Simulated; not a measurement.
# Mg8Si4H2O17 slab, Mg8Si4H2CO18 slab, Mg8Si4H6CO17 slab: relaxing the atoms, part 3 of 3

Aim: for Mg8Si4H2O17 slab, Mg8Si4H2CO18 slab, Mg8Si4H6CO17 slab, 3 runs in a chain (relaxing the atoms).

DFT PBE+D3(BJ), scalar-relativistic, plane waves, PAW. Earlier steps stand in the parts before.

### 4 Relaxing the atoms: Mg8Si4H6CO17 slab

It takes the final geometry of step 2: C, H, H, H, H added.

input.yaml reads:

```yaml
crystal:
  lattice:
    - [4.756, 0.0, 0.0]
    - [0.0, 5.98, 0.0]
    - [0.0, 0.0, 26.647656]
  atoms:
    - { symbol: Mg, position: [0.0, 0.0, 0.404241] }
    - { symbol: Mg, position: [0.5065680296, 0.0068484896, 0.5960572522] }
    - { symbol: Mg, position: [0.0, 0.5, 0.404241] }
    - { symbol: Mg, position: [0.5080246645, 0.4925588231, 0.5958063467] }
    - { symbol: Mg, position: [0.9957488616, 0.2501981901, 0.511017936] }
    - { symbol: Mg, position: [0.4901930367, 0.7500152652, 0.4887968323] }
    - { symbol: Mg, position: [0.0295918218, 0.7550658292, 0.6693447508] }
    - { symbol: Mg, position: [0.5085, 0.25, 0.318977] }
    - { symbol: Si, position: [0.4265, 0.25, 0.440246] }
    - { symbol: Si, position: [0.9254205596, 0.7500996869, 0.5578569993] }
    - { symbol: Si, position: [0.5735, 0.75, 0.368236] }
    - { symbol: Si, position: [0.0825932285, 0.2482364557, 0.6331063395] }
    - { symbol: O, position: [0.7659, 0.25, 0.439327] }
    - { symbol: O, position: [0.2659247988, 0.7497721367, 0.5612279362] }
    - { symbol: O, position: [0.2341, 0.75, 0.369155] }
    - { symbol: O, position: [0.7458735995, 0.2498666164, 0.6280629933] }
    - { symbol: O, position: [0.2328427215, 0.251118345, 0.5759516444] }
    - { symbol: O, position: [0.7216, 0.75, 0.424504] }
    - { symbol: O, position: [0.767731222, 0.7495649941, 0.6148110997] }
    - { symbol: O, position: [0.2784, 0.25, 0.383979] }
    - { symbol: O, position: [0.2775, 0.0331, 0.466714] }
    - { symbol: O, position: [0.7765562998, 0.9687078064, 0.5318907639] }
    - { symbol: O, position: [0.7225, 0.5331, 0.341768] }
    - { symbol: O, position: [0.2204125636, 0.4727602141, 0.6595613098] }
    - { symbol: O, position: [0.7225, 0.9669, 0.341768] }
    - { symbol: O, position: [0.2221514509, 0.0259704428, 0.6590679286] }
    - { symbol: O, position: [0.2775, 0.4669, 0.466714] }
    - { symbol: O, position: [0.7764486081, 0.5317403987, 0.5317684746] }
    - { symbol: O, position: [0.056118694, 0.6306024331, 0.7433951228] }
    - { symbol: H, position: [0.1611997345, 0.5141062532, 0.7231468169] }
    - { symbol: H, position: [0.192846165, 0.700439558, 0.7653783167] }
    - { symbol: C, position: [0.298646868, 1.0008361204, 0.8530017641] }
    - { symbol: H, position: [0.4315316451, 1.1065217391, 0.8767186719] }
    - { symbol: H, position: [0.1657620908, 0.8951505017, 0.8767186719] }
    - { symbol: H, position: [0.4315316451, 0.8951505017, 0.8292848563] }
    - { symbol: H, position: [0.1657620908, 1.1065217391, 0.8292848563] }
scf:
  occupations: { method: gaussian, width: 0.02 }
output:
  forces: true
hamiltonian:
  xc: pbe
  dispersion: d3bj
kpoints:
  mp_grid: { grid: [4, 3, 1] }
efield:
  axis: 3
  dipole_correction: true
relax:
  f_tol: 0.012
  max_steps: 90
  constraints: [{ sites: [0, 2, 7, 8, 10, 12, 14, 17, 19, 20, 22, 24, 26] }]
```

Started as:

```console
> dft run input.yaml --threads 8 --pin off --max-ram 14336MiB --backend cpu --events-out ev --progress --plain --runs-dir out
```

Log:

```text
Warning: RAYON_NUM_THREADS=8 ignored (pool sized by the plan → 8); use --threads N
[... 12 set-up lines as earlier in the session ...]
Crystal: 36 atoms, lattice volume = 757.883 Å³
Basis set: ecut = 420 eV, 14745 PW (Γ), exchange–correlation on 64×80×360 points (8 copies of the dense FFT grid, shifted against one another)
Bands: 140, of which v1, the nominal top of the filled ones, is band 104 counted from 1 (103 counted from 0)
[... 2 set-up lines as earlier in the session ...]
k-points: 7 of 12 (time reversal used)
[... 14 set-up lines as earlier in the session ...]
SCF iter   1: F=—  HF=-27968.180780 eV  |F-HF|=—  |Δ(HF+E_count)|=         —  Δρ=1.69e-3  dr2=1.33e-1  ethr=1.77e-3  p=-0.295 e·Å  D=-7.03e-2 V/Å  ΔV_dip=1.87 eV  dr2_dipole=7.60e-3  V_vac-E_F(+/−)=4.99/3.12 eV  ⟨swp⟩=6.6  Hψ=4165  notcnv=0  defer=149
efield: sawtooth ramp at fractional position 0.0478 (placed from the atoms, in the widest stretch of the axis that holds none; the zero of the levels goes with the place), width 0.1000; the density the first Hamiltonian is built on has a dipole p = -0.295 e·Å; the dipole correction subtracts the counter field D = -7.03e-2 V/Å, which shifts the + side's vacuum level by +1.87 eV against the − side's; the planar-averaged density in the ramp window peaks in size at 1.5e-4 e/Å³
preconditioner: auto → Resta (q_TF=auto, 2.199 Å⁻¹)  ε∞=2.3  [insulator: Δε(μ)=2.015 eV  Ē_g=14.361 eV  σ=0.020 eV  W_gap=1.00  n_scr=136 (ndim 8)  ℏωp=16.2 eV  f_vac=0.525  D(μ)=0.00/eV (n_scr^D=0)  ε∞_Penn≈2.3  vacuum switching on, ρ_ref=1.5e-2 e/Å³]
SCF iter   2: F=—  HF=-27968.151091 eV  |F-HF|=—  |Δ(HF+E_count)|=   2.97e-2  Δρ=1.24e-3  dr2=1.90e-2  ethr=6.41e-5  p=-0.210 e·Å  D=-5.02e-2 V/Å  ΔV_dip=1.34 eV  dr2_dipole=1.26e-3  V_vac-E_F(+/−)=4.25/2.91 eV  ⟨swp⟩=3.0  Hψ=1578  notcnv=0  defer=212
SCF iter   3: F=—  HF=-27968.148679 eV  |F-HF|=—  |Δ(HF+E_count)|=   2.41e-3  Δρ=7.32e-4  dr2=3.94e-3  ethr=9.15e-6  p=-0.159 e·Å  D=-3.80e-2 V/Å  ΔV_dip=1.01 eV  dr2_dipole=5.08e-5  V_vac-E_F(+/−)=3.80/2.79 eV  ⟨swp⟩=3.6  Hψ=1384  notcnv=0  defer=213
SCF iter   4: F=—  HF=-27968.148294 eV  |F-HF|=—  |Δ(HF+E_count)|=   3.86e-4  Δρ=2.55e-4  dr2=4.03e-4  ethr=1.90e-6  p=-0.146 e·Å  D=-3.49e-2 V/Å  ΔV_dip=0.93 eV  dr2_dipole=2.04e-8  V_vac-E_F(+/−)=3.69/2.76 eV  ⟨swp⟩=2.0  Hψ=1520  notcnv=0  defer=220
SCF iter   5: F=—  HF=-27968.148275 eV  |F-HF|=—  |Δ(HF+E_count)|=   1.82e-5  Δρ=1.35e-4  dr2=1.08e-4  ethr=1.94e-7  p=-0.144 e·Å  D=-3.44e-2 V/Å  ΔV_dip=0.92 eV  dr2_dipole=6.50e-8  V_vac-E_F(+/−)=3.66/2.74 eV  ⟨swp⟩=2.0  Hψ=1317  notcnv=0  defer=220
SCF iter   6: F=—  HF=-27968.148253 eV  |F-HF|=—  |Δ(HF+E_count)|=   2.21e-5  Δρ=2.53e-5  dr2=3.98e-6  ethr=5.19e-8  p=-0.144 e·Å  D=-3.43e-2 V/Å  ΔV_dip=0.91 eV  dr2_dipole=4.89e-8  V_vac-E_F(+/−)=3.65/2.74 eV  ⟨swp⟩=2.0  Hψ=1272  notcnv=0  defer=220
SCF iter   7: F=-27968.148256 eV  HF=-27968.148255 eV  |F-HF|=3.09e-7  |Δ(HF+E_count)|=   1.92e-6  Δρ=1.04e-5  dr2=5.65e-7  ethr=1.73e-9  p=-0.144 e·Å  D=-3.43e-2 V/Å  ΔV_dip=0.91 eV  dr2_dipole=1.82e-9  V_vac-E_F(+/−)=3.66/2.74 eV  ⟨swp⟩=5.0  Hψ=3003  notcnv=0
WARN: efield: at this solve's end the planar-averaged density reaches 1.63e-5 e/Å³ inside the ramp window [0.0103, 0.1854] (bound 1e-5 e/Å³); the window's nearer edge stands 3.56 Å from this solve's nearest atom along the axis. Its work functions, free energy, forces, stress, dipole, levels and responses can be off, and this figure does not tell by how much. A short vacuum, a low `basis.ecutwfc` or `basis.ecutrho_ratio` and negative occupations (`scf.occupations.method`) can put density there. See the manual's quickstart, § The vacuum guard
SCF 1 converged in 7 iterations: F = -27968.148256 eV  dr2 = 5.65e-7
relax step   1: F+E_penalty+E_count = -27968.14825554 eV  Δ(F+E_penalty+E_count) = +0.000e0 eV  max|allowed force component| = 1.054e-1 eV/Å  Δτ_max = 0.0000 Å  (7 SCF iters, dr2 threshold 3.60e-6 eV, accepted)
[... from here on, the SCF cycles and remarks between the steps are left out ...]
relax step   2: F+E_penalty+E_count = -27968.15898493 eV  Δ(F+E_penalty+E_count) = -1.073e-2 eV  max|allowed force component| = 1.139e-1 eV/Å  Δτ_max = 0.1958 Å  (7 SCF iters, dr2 threshold 6.94e-7 eV, accepted)
relax step   3: F+E_penalty+E_count = -27968.16855409 eV  Δ(F+E_penalty+E_count) = -9.569e-3 eV  max|allowed force component| = 2.215e-1 eV/Å  Δτ_max = 0.1952 Å  (7 SCF iters, dr2 threshold 8.10e-7 eV, accepted)
relax step   4: F+E_penalty+E_count = -27968.18091548 eV  Δ(F+E_penalty+E_count) = -1.236e-2 eV  max|allowed force component| = 2.042e-1 eV/Å  Δτ_max = 0.1951 Å  (5 SCF iters, dr2 threshold 4.91e-5 eV, accepted)
relax step   5: F+E_penalty+E_count = -27968.19326662 eV  Δ(F+E_penalty+E_count) = -1.235e-2 eV  max|allowed force component| = 6.827e-2 eV/Å  Δτ_max = 0.1909 Å  (6 SCF iters, dr2 threshold 3.54e-5 eV, accepted)
relax step   6: F+E_penalty+E_count = -27968.20323444 eV  Δ(F+E_penalty+E_count) = -9.968e-3 eV  max|allowed force component| = 2.193e-2 eV/Å  Δτ_max = 0.1913 Å  (7 SCF iters, dr2 threshold 5.21e-7 eV, accepted)
relax step   7: F+E_penalty+E_count = -27968.21314776 eV  Δ(F+E_penalty+E_count) = -9.913e-3 eV  max|allowed force component| = 3.576e-2 eV/Å  Δτ_max = 0.1985 Å  (8 SCF iters, accepted)
relax step   8: F+E_penalty+E_count = -27968.22332657 eV  Δ(F+E_penalty+E_count) = -1.018e-2 eV  max|allowed force component| = 5.424e-2 eV/Å  Δτ_max = 0.1950 Å  (7 SCF iters, accepted)
relax step   9: F+E_penalty+E_count = -27968.23445827 eV  Δ(F+E_penalty+E_count) = -1.113e-2 eV  max|allowed force component| = 7.775e-2 eV/Å  Δτ_max = 0.1950 Å  (6 SCF iters, dr2 threshold 2.94e-6 eV, accepted)
relax step  10: F+E_penalty+E_count = -27968.24763461 eV  Δ(F+E_penalty+E_count) = -1.318e-2 eV  max|allowed force component| = 8.168e-2 eV/Å  Δτ_max = 0.1936 Å  (6 SCF iters, dr2 threshold 6.05e-6 eV, accepted)
relax step  11: F+E_penalty+E_count = -27968.26156841 eV  Δ(F+E_penalty+E_count) = -1.393e-2 eV  max|allowed force component| = 9.255e-2 eV/Å  Δτ_max = 0.1915 Å  (6 SCF iters, dr2 threshold 6.67e-6 eV, accepted)
relax step  12: F+E_penalty+E_count = -27968.27562150 eV  Δ(F+E_penalty+E_count) = -1.405e-2 eV  max|allowed force component| = 1.450e-1 eV/Å  Δτ_max = 0.1945 Å  (6 SCF iters, dr2 threshold 8.57e-6 eV, accepted)
relax step  13: F+E_penalty+E_count = -27968.28921500 eV  Δ(F+E_penalty+E_count) = -1.359e-2 eV  max|allowed force component| = 2.044e-1 eV/Å  Δτ_max = 0.1985 Å  (6 SCF iters, dr2 threshold 2.10e-5 eV, accepted)
relax step  14: F+E_penalty+E_count = -27968.30337675 eV  Δ(F+E_penalty+E_count) = -1.416e-2 eV  max|allowed force component| = 2.123e-1 eV/Å  Δτ_max = 0.1998 Å  (5 SCF iters, dr2 threshold 4.18e-5 eV, accepted)
relax step  15: F+E_penalty+E_count = -27968.31692891 eV  Δ(F+E_penalty+E_count) = -1.355e-2 eV  max|allowed force component| = 1.186e-1 eV/Å  Δτ_max = 0.1946 Å  (5 SCF iters, dr2 threshold 4.51e-5 eV, accepted)
relax step  16: F+E_penalty+E_count = -27968.32694851 eV  Δ(F+E_penalty+E_count) = -1.002e-2 eV  max|allowed force component| = 1.932e-1 eV/Å  Δτ_max = 0.1953 Å  (6 SCF iters, dr2 threshold 4.38e-6 eV, accepted)
relax step  17: F+E_penalty+E_count = -27968.33558741 eV  Δ(F+E_penalty+E_count) = -8.639e-3 eV  max|allowed force component| = 1.283e-1 eV/Å  Δτ_max = 0.1909 Å  (6 SCF iters, dr2 threshold 1.16e-5 eV, accepted)
relax step  18: F+E_penalty+E_count = -27968.34279833 eV  Δ(F+E_penalty+E_count) = -7.211e-3 eV  max|allowed force component| = 8.162e-2 eV/Å  Δτ_max = 0.1996 Å  (6 SCF iters, dr2 threshold 7.25e-6 eV, accepted)
relax step  19: F+E_penalty+E_count = -27968.34833478 eV  Δ(F+E_penalty+E_count) = -5.536e-3 eV  max|allowed force component| = 1.288e-1 eV/Å  Δτ_max = 0.1988 Å  (6 SCF iters, dr2 threshold 2.70e-6 eV, accepted)
relax step  20: F+E_penalty+E_count = -27968.35299092 eV  Δ(F+E_penalty+E_count) = -4.656e-3 eV  max|allowed force component| = 1.291e-1 eV/Å  Δτ_max = 0.1955 Å  (6 SCF iters, dr2 threshold 6.72e-6 eV, accepted)
relax step  21: F+E_penalty+E_count = -27968.35672694 eV  Δ(F+E_penalty+E_count) = -3.736e-3 eV  max|allowed force component| = 1.029e-1 eV/Å  Δτ_max = 0.1937 Å  (6 SCF iters, dr2 threshold 1.67e-5 eV, accepted)
relax step  22: F+E_penalty+E_count = -27968.35819788 eV  Δ(F+E_penalty+E_count) = -1.471e-3 eV  max|allowed force component| = 7.899e-2 eV/Å  Δτ_max = 0.1327 Å  (6 SCF iters, dr2 threshold 6.74e-6 eV, accepted)
relax step  23: F+E_penalty+E_count = -27968.35848680 eV  Δ(F+E_penalty+E_count) = -2.889e-4 eV  max|allowed force component| = 1.961e-2 eV/Å  Δτ_max = 0.0196 Å  (5 SCF iters, dr2 threshold 3.67e-6 eV, accepted)
relax step  24: F+E_penalty+E_count = -27968.35857268 eV  Δ(F+E_penalty+E_count) = -8.587e-5 eV  max|allowed force component| = 1.918e-2 eV/Å  Δτ_max = 0.0188 Å  (6 SCF iters, accepted)
relax step  25: F+E_penalty+E_count = -27968.35865401 eV  Δ(F+E_penalty+E_count) = -8.133e-5 eV  max|allowed force component| = 1.167e-2 eV/Å  Δτ_max = 0.0130 Å  (6 SCF iters, accepted)
relax step  26: F+E_penalty+E_count = -27968.35869465 eV  Δ(F+E_penalty+E_count) = -4.063e-5 eV  max|allowed force component| = 3.931e-3 eV/Å  Δτ_max = 0.0121 Å  (6 SCF iters, accepted)
NSCF: frozen V_eff on 7 k-points
the band table was solved once a step of the walk had ended and its energy, with any forces and stress, was formed, with the checks that follow a solve (5869 applications of the Hamiltonian). They found nothing against the state; the energy, forces and stress were not computed again (output.eigenvalues in the input reference)
SCF converged after 6 iterations
Free energy (F): -27968.358695 eV
Harris-Foulkes:  -27968.358695 eV  (|F-HF|=2.33e-8)
Internal energy: -27968.358695 eV  (E = F + TS)
E sigma→0 (E₀):  -27968.358695 eV
Fermi energy:    0.839507 eV
Dipole field:    D = -0.051994 V/Å  (p = -0.217767 e·Å, saw-weighted, corrected)
Work function:   Φ+ = 4.1256 eV   Φ− = 2.7400 eV
Levels:          The Fermi level and band energies are counted from a zero that moves with the ramp; work functions are not
--- Per-component energies (eV) ---
  E_band       = -4003.288151
  E_kinetic    = 4001.174446
  E_local      = -218626.193579  (includes V_loc(G=0)·N_el)
  E_nonlocal   = 1711.079840
  E_hartree    = 106018.818457
  E_xc         = -1834.236482
  E_vxc        = -2249.076182  (∫ρ·V_xc dr)
  E_paw        = -7187.594408  (= ΣΔE_a)
  E_vpaw       = -857.686108  (= ΣTr[D̂ρ^β])
  E_aug_tail   = 0.034804  (compensation charges beyond the density's cutoff)
  E_efield     = 0.005661  (sawtooth field / dipole correction)
  E_vefield    = -20.271511  (∫n·V_field dr)
  E_ewald      = 87953.979638
  E_disp       = -5.427073  (pairwise vdW)
  E_smearing   = -0.000000  (= −TS)
  E_closure    = 0.000000  (closes the sum)
  Σ components = -27968.358695   (vs F -27968.358695, Δ=0.00e0)
--- Forces (eV/Å), atoms counted from 1 ---
  atom   1  Mg     0.02336930    -0.52899703    -0.21814705
  atom   2  Mg    -0.00125157    -0.00113213     0.00056858
  atom   3  Mg     0.02341637     0.52962374    -0.22034004
  atom   4  Mg     0.00028188     0.00036988    -0.00072858
  atom   5  Mg    -0.00041892    -0.00056073     0.00002047
  atom   6  Mg    -0.00010411    -0.00058897    -0.00009288
  atom   7  Mg     0.00023228    -0.00103252     0.00124299
  atom   8  Mg     1.13983429    -0.00001997     3.27018713
  atom   9  Si     0.39992254    -0.00132773     0.39892428
  atom  10  Si    -0.00012982    -0.00193566     0.00189957
  atom  11  Si    -0.45826418     0.00018435    -0.63984576
  atom  12  Si    -0.00076780     0.00031830    -0.00393129
  atom  13  O      0.36894190     0.00192292    -0.04333147
  atom  14  O      0.00013411     0.00055738    -0.00147426
  atom  15  O      0.24072309    -0.00005376     0.41217523
  atom  16  O      0.00008693    -0.00034069     0.00279548
  atom  17  O      0.00146691     0.00136825     0.00158252
  atom  18  O      0.38973859     0.00072143     0.33930193
  atom  19  O      0.00028088    -0.00091393     0.00005349
  atom  20  O     -0.36085428    -0.00007033    -1.39733085
  atom  21  O     -0.19987051    -0.20316757     0.14939761
  atom  22  O      0.00009294     0.00146953    -0.00117315
  atom  23  O     -0.68240093    -2.08615547    -1.09594198
  atom  24  O     -0.00062803     0.00254619     0.00132997
  atom  25  O     -0.68240711     2.08627860    -1.09606076
  atom  26  O     -0.00148134    -0.00204044    -0.00211927
  atom  27  O     -0.20157451     0.20431524     0.14147522
  atom  28  O      0.00116322     0.00043325     0.00021063
  atom  29  O     -0.00088615    -0.00304647    -0.00371983
  atom  30  H     -0.00074244     0.00372205     0.00264161
  atom  31  H      0.00236154    -0.00152926     0.00050086
  atom  32  C      0.00291444    -0.00362867    -0.00059882
  atom  33  H      0.00006023     0.00124297     0.00097303
  atom  34  H     -0.00135887     0.00079298     0.00148730
  atom  35  H     -0.00119006     0.00144298    -0.00123349
  atom  36  H     -0.00066898    -0.00065536    -0.00070435
  max |Σ_I F_I| component: 1.13e-4 eV/Å
--- Band table (eV; the first three rows and the last of 7) ---
  k-point 0: bands = ["-75.2436", "-73.1804", "-72.5160", "-72.4984", "-72.4808", "-72.4791", "-72.4763", "-72.4582", "-42.0514", "-41.9956", "-41.9136", "-40.0102", "-39.9269", "-39.8918", "-39.3034", "-39.2889", "-39.2807", "-39.2742", "-39.2699", "-39.2606", "-39.2551", "-39.2511", "-39.2502", "-39.2452", "-39.2399", "-39.2335", "-39.2283", "-39.2215", "-39.2179", "-39.2160", "-39.2059", "-39.1954", "-20.8982", "-18.8717", "-18.7080", "-18.1084", "-18.0311", "-17.3012", "-17.2367", "-17.0259", "-16.9575", "-16.8990", "-16.7816", "-16.6702", "-16.6465", "-16.5961", "-16.5111", "-16.4822", "-16.2954", "-11.8124", "-8.8156", "-6.2930", "-6.2333", "-5.7339", "-5.5717", "-5.4718", "-5.3779", "-5.2899", "-4.6891", "-4.6236", "-4.5256", "-4.4578", "-4.4046", "-4.2588", "-4.2344", "-4.1078", "-4.0319", "-3.8080", "-3.7172", "-3.5374", "-3.3905", "-3.1896", "-3.0792", "-3.0097", "-2.8276", "-2.7602", "-2.5468", "-2.4927", "-2.4804", "-2.3046", "-2.0884", "-1.9641", "-1.9373", "-1.9300", "-1.8976", "-1.8951", "-1.6970", "-1.5750", "-1.5195", "-1.3596", "-1.3209", "-1.2052", "-1.1610", "-1.0605", "-1.0535", "-0.9984", "-0.9657", "-0.9130", "-0.8339", "-0.8074", "-0.7688", "-0.6761", "-0.5125", "-0.2057", "1.7870", "3.5229", "4.1219", "4.8193", "5.1799", "5.7792", "5.9768", "6.3847", "6.5893", "6.7090", "7.0968", "7.2424", "7.6500", "7.7399", "7.8628", "8.2170", "8.3828", "8.3999", "8.4151", "8.4927", "8.5739", "8.6795", "8.7810", "8.8114", "8.8258", "9.0015", "9.1388", "9.2760", "9.4008", "9.5055", "9.5803", "9.6618", "9.9313", "9.9913", "10.0075", "10.1765"]
[... 3 lines left out ...]
--- Relaxed structure (26 steps of the walk, 26 accepted, 0 SCFs on fresh bases) ---
  F+E_penalty+E_count = -27968.35869465 eV   max|allowed force component| = 3.931e-3 eV/Å
  atoms:
    - { symbol: Mg, position: [0.0, 0.0, 0.4042410000000001] }
    - { symbol: Mg, position: [0.5062762482130381, 0.007083007130712082, 0.5957719905981621] }
    - { symbol: Mg, position: [0.0, 0.5, 0.4042410000000001] }
    - { symbol: Mg, position: [0.5076209944043947, 0.49309139989381356, 0.5958106907521978] }
    - { symbol: Mg, position: [0.995426696978344, 0.2504817296883381, 0.51095255975523] }
    - { symbol: Mg, position: [0.49021412989563884, 0.7499925380484949, 0.4888148109515712] }
    - { symbol: Mg, position: [0.03091708232949671, 0.754159995864337, 0.6697133701339305] }
    - { symbol: Mg, position: [0.5085, 0.25, 0.31897700000000007] }
    - { symbol: Si, position: [0.42649999999999993, 0.25, 0.440246] }
    - { symbol: Si, position: [0.9254944336293789, 0.7502739670744247, 0.55800910589654] }
    - { symbol: Si, position: [0.5735, 0.75, 0.36823600000000006] }
    - { symbol: Si, position: [0.08227271102739052, 0.24878365773238248, 0.6328215829030429] }
    - { symbol: O, position: [0.7659, 0.25, 0.439327] }
    - { symbol: O, position: [0.26605249204932196, 0.7499702295227807, 0.561133411388342] }
    - { symbol: O, position: [0.2341, 0.75, 0.36915500000000007] }
    - { symbol: O, position: [0.7453582360472263, 0.25012522033273327, 0.62806716090427] }
    - { symbol: O, position: [0.23247012352172414, 0.2517201790852505, 0.5756824035683858] }
    - { symbol: O, position: [0.7216, 0.75, 0.424504] }
    - { symbol: O, position: [0.7681455737193573, 0.7498239911104683, 0.6150284032404256] }
    - { symbol: O, position: [0.2784, 0.25, 0.38397900000000007] }
    - { symbol: O, position: [0.2775, 0.0331, 0.4667140000000001] }
    - { symbol: O, position: [0.7765475509591969, 0.9688082121571998, 0.5319783835282602] }
    - { symbol: O, position: [0.7225, 0.5331, 0.341768] }
    - { symbol: O, position: [0.2213594730720829, 0.4724649899389929, 0.6593138358532669] }
    - { symbol: O, position: [0.7225, 0.9669000000000001, 0.341768] }
    - { symbol: O, position: [0.22172652934610468, 0.025618715032015404, 0.658385941179634] }
    - { symbol: O, position: [0.2775, 0.4669, 0.4667140000000001] }
    - { symbol: O, position: [0.7762995861475104, 0.5320709087695767, 0.5318666055996157] }
    - { symbol: O, position: [0.09307264775038554, 0.6460901359079441, 0.7444475862985912] }
    - { symbol: H, position: [0.19515325066319628, 0.5259739112107065, 0.7253040586902657] }
    - { symbol: H, position: [0.2339816558091544, 0.7305671019706521, 0.7628334845944437] }
    - { symbol: C, position: [0.6077935087848961, 1.108009851433429, 0.7627952951796473] }
    - { symbol: H, position: [0.7767668094086922, 1.229613530039533, 0.7689454267629878] }
    - { symbol: H, position: [0.4324255041731588, 1.1464642561540026, 0.7881465294845933] }
    - { symbol: H, position: [0.6887267760204323, 0.9401889144675961, 0.7713377389966949] }
    - { symbol: H, position: [0.5352670715798672, 1.1170228813869891, 0.7237584494091105] }
```

Run time: 5.4 min. Hardware: 8 threads of Arm Neoverse N1, shared host; peak memory 3.5 GiB.

Relaxation path:

| step | energy from step 1 (eV/cell) | largest force component (eV/Å) |
| --- | --- | --- |
| 1 | 0.0000 | 0.1054 |
| 2 | -0.0107 | 0.1139 |
| 3 | -0.0203 | 0.2215 |
| 4 | -0.0327 | 0.2042 |
| 5 | -0.0450 | 0.0683 |
| 6 | -0.0550 | 0.0219 |
| 7 | -0.0649 | 0.0358 |
| 8 | -0.0751 | 0.0542 |
| 9 | -0.0862 | 0.0778 |
| 10 | -0.0994 | 0.0817 |
| 11 | -0.1133 | 0.0926 |
| 12 | -0.1274 | 0.1450 |
| 13 | -0.1410 | 0.2044 |
| 14 | -0.1551 | 0.2123 |
| 15 | -0.1687 | 0.1186 |
| 16 | -0.1787 | 0.1932 |
| 17 | -0.1873 | 0.1283 |
| 18 | -0.1945 | 0.0816 |
| 19 | -0.2001 | 0.1288 |
| 20 | -0.2047 | 0.1291 |
| 21 | -0.2085 | 0.1029 |
| 22 | -0.2099 | 0.0790 |
| 23 | -0.2102 | 0.0196 |
| 24 | -0.2103 | 0.0192 |
| 25 | -0.2104 | 0.0117 |
| 26 | -0.2104 | 0.0039 |

Step 1 is the start.

### 5 The runs side by side

What follows sums up all 3 parts.

```
step             system  energy (eV)  gap on the mesh (eV)     time
   2   Mg8Si4H2O17 slab   -27652.306                  1.89  3.6 min
   3  Mg8Si4H2CO18 slab   -28469.331                  1.89   11 min
   4  Mg8Si4H6CO17 slab   -27968.359                  1.89  5.4 min
```

Totals of different systems or levels have different zeros; only balanced differences at one level mean anything.

What this shows: The values hold for the settings typed; their convergence was not tested in this session.

The gaps are Kohn-Sham values of a semilocal functional, not quasiparticle or optical gaps. Such gaps usually fall short of the measured ones.
